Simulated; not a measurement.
I need energies of removing a hydrogen of C₂H₄OS, SMILES CSC=O. Use the Python package of the program (0.2.0). Level of theory (for the species named): r2SCAN, 6-31G* basis, multiplicity 1.

The script reads `c2h4os.xyz`:
```text
8

C    -0.45810    1.01330   -0.15040
S     0.47590    0.19640    1.08240
C     0.63330   -1.34920    0.26640
O     0.26120   -1.58430   -0.82310
H     0.04180    1.11870   -1.12460
H    -0.72130    2.08810    0.18450
H    -1.42930    0.54340   -0.32170
H     1.28880   -2.08360    0.83080
```

Script `c2h4os.py`:
```python
"""X-H bond energies of C2H4OS without relaxation."""

import dft as az


def energy_of(molecule, charge=0, unpaired=0):
    calc = molecule.calculation().basis(gaussian="6-31G*").functional("r2scan")
    if charge:
        calc = calc.charge(charge)
    if unpaired:
        calc = calc.spin("collinear", total=unpaired)
    report = calc.run(threads=1).report
    if report["published_state_doubts"]:
        print("  doubts:", report["published_state_doubts"])
    return report["free_energy_ev"]

def without(molecule, index):
    rest = az.Crystal.molecule()
    for i, site in enumerate(molecule.cartesian_sites):
        if i != index:
            rest = rest.atom(site.symbol, site.position_ang)
    return rest

molecule = az.Crystal.molecule_from_extxyz("c2h4os.xyz")

whole = energy_of(molecule, 0)
hydrogen = energy_of(az.Crystal.molecule().atom("H", (0, 0, 0)), 0, 1)
print(f"E(molecule) = {whole:.5f} eV, E(H) = {hydrogen:.5f} eV")
for index in [6, 7]:
    radical = energy_of(without(molecule, index), 0, 1)
    print(f"H{index}: homolysis {96.485332 * (radical + hydrogen - whole):.1f} kJ/mol")
```

Running `python c2h4os.py` prints:
```text
E(molecule) = -15017.64569 eV, E(H) = -13.55744 eV
H6: homolysis 445.4 kJ/mol
H7: homolysis 383.9 kJ/mol
```

Total energies depend on the basis set; only differences at equal settings carry meaning. The geometry is a force-field or estimated start, not a minimum of this method, and the basis set is short of its limit. All parts are taken at fixed geometry, without zero-point energy. Wall time of the script: 16 s on 1 thread of Arm Neoverse V1 (shared host), peak memory 0.22 GiB.
